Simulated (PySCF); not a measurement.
**CHBrF− (SMILES F[CH-]Br): M06-2X/STO-3G**

Aim: the vertical singlet–triplet gap of CHBrF− at M06-2X/STO-3G, from 2 runs. 

Program for the calculation: PySCF 2.14.0.

6 further runs of the same task are left out: 6 set aside as unsound or not needed.

## Step 1: Starting point

The species is CHBrF− (4 atoms), meant as a singlet with charge -1. SMILES: `F[CH-]Br`. The coordinates come from a GFN2-xTB relaxation.

Bond lengths: F1–C2 1.430 Å, C2–Br3 2.064 Å, C2–H4 1.125 Å. Angles: F1–C2–Br3 104.4°, F1–C2–H4 101.8°, Br3–C2–H4 99.7°.

## Step 2: The energy at M06-2X/STO-3G

job.py reads:

```python
# F[CH-]Br
from pyscf import gto, dft

mol = gto.M(
    atom='''
F   -0.295210  -1.007570   0.862400
C    0.332130  -0.350030  -0.242080
Br  -1.077140   1.006110  -0.900600
H    1.040210   0.351480   0.280280
''',
    max_memory=1860,
    basis='sto-3g',
    charge=-1,
    verbose=4,
)

mf = dft.RKS(mol, xc='m06-2x')
mf.grids.level = 5
mf.conv_tol = 1e-10
mf.kernel()
if not mf.converged:
    mf = mf.newton().run(mf.mo_coeff, mf.mo_occ)

energy = mf.e_tot
print(f'total energy: {energy:.8f} hartree')
```

The run is started by

```
OMP_NUM_THREADS=1 python job.py
```

Standard output:

```text
PySCF version 2.14.0

[INPUT] num. atoms = 4
[INPUT] num. electrons = 52
[INPUT] charge = -1
[INPUT] spin (= nelec alpha-beta = 2S) = 0
[INPUT] symmetry False subgroup None
[INPUT] Mole.unit = angstrom
[INPUT] Symbol           X                Y                Z      unit          X                Y                Z       unit  Magmom
[INPUT]  1 F     -0.295210000000  -1.007570000000   0.862400000000 AA   -0.557866049233  -1.904031351328   1.629699809825 Bohr   0.0
[INPUT]  2 C      0.332130000000  -0.350030000000  -0.242080000000 AA    0.627634737752  -0.661460835382  -0.457464900235 Bohr   0.0
[INPUT]  3 Br    -1.077140000000   1.006110000000  -0.900600000000 AA   -2.035499597814   1.901272351186  -1.701887347783 Bohr   0.0
[INPUT]  4 H      1.040210000000   0.351480000000   0.280280000000 AA    1.965712012034   0.664200938262   0.529652438193 Bohr   0.0

[... 59 lines left out ...]
converged SCF energy = -2682.4714602425
total energy: -2682.47146024 hartree
```

Run time: 5.4 s. Hardware: 1 thread of Arm Neoverse V1, shared host; peak memory 0.24 GiB.

## Step 3: The triplet

calc.py reads:

```python
from pyscf import gto, dft

mol = gto.M(
    atom='''
F     -0.557866    -1.904031     1.629700
C      0.627635    -0.661461    -0.457465
Br    -2.035500     1.901272    -1.701887
H      1.965712     0.664201     0.529652
''',
    basis='sto-3g',
    unit='bohr',
    max_memory=1860,
    charge=-1,
    verbose=3,
    spin=2,
)

myscf = dft.UKS(mol)
myscf.xc = 'm06-2x'
myscf.grids.level = 5
myscf.conv_tol = 1e-10
myscf.kernel()
if not myscf.converged:
    myscf = myscf.newton().run(myscf.mo_coeff, myscf.mo_occ)

energy = myscf.e_tot
print('Final energy', energy)
```

The run is started by

```
OMP_NUM_THREADS=1 python calc.py
```

Standard output:

```text
WARN: HOMO -0.0666078434801123 >= LUMO -0.284282953279863

converged SCF energy = -2682.3241713795  <S^2> = 2.0044103  2S+1 = 3.0029388
Final energy -2682.3241713795005
```

Wall time 11 s (1 thread of Arm Neoverse V1, shared host); peak memory 0.26 GiB.

## Step 4: What came out

Level: M06-2X/STO-3G.

| quantity | value |
| --- | --- |
| singlet: total energy | -2682.47146 Eh |
| singlet: HOMO energy | 4.77 eV |
| singlet: LUMO energy | 14.31 eV |
| singlet: HOMO–LUMO gap (to an unbound level, set by the basis) | 9.55 eV |
| triplet: total energy | -2682.32417 Eh |
| triplet: HOMO energy (highest over α and β) | 8.84 eV |
| triplet: LUMO energy (lowest over α and β) | 10.50 eV |
| triplet: ⟨S²⟩ | 2.004 |
| vertical energy of the triplet above the singlet | 4.008 eV |

**Reading.** At this shape the triplet lies 4.01 eV (387 kJ/mol) above the singlet. For an anion a state so high probably lies above electron detachment. In a minimal basis such a difference can be off by several eV, whatever the method. Mulliken charges (singlet) run from -0.43 on Br3 to -0.09 on H4. The HOMO (singlet) lies at positive energy, 4.77 eV; only total energies tell whether the electron is bound. The HOMO (triplet) lies at positive energy, 8.84 eV; only total energies tell whether the electron is bound.
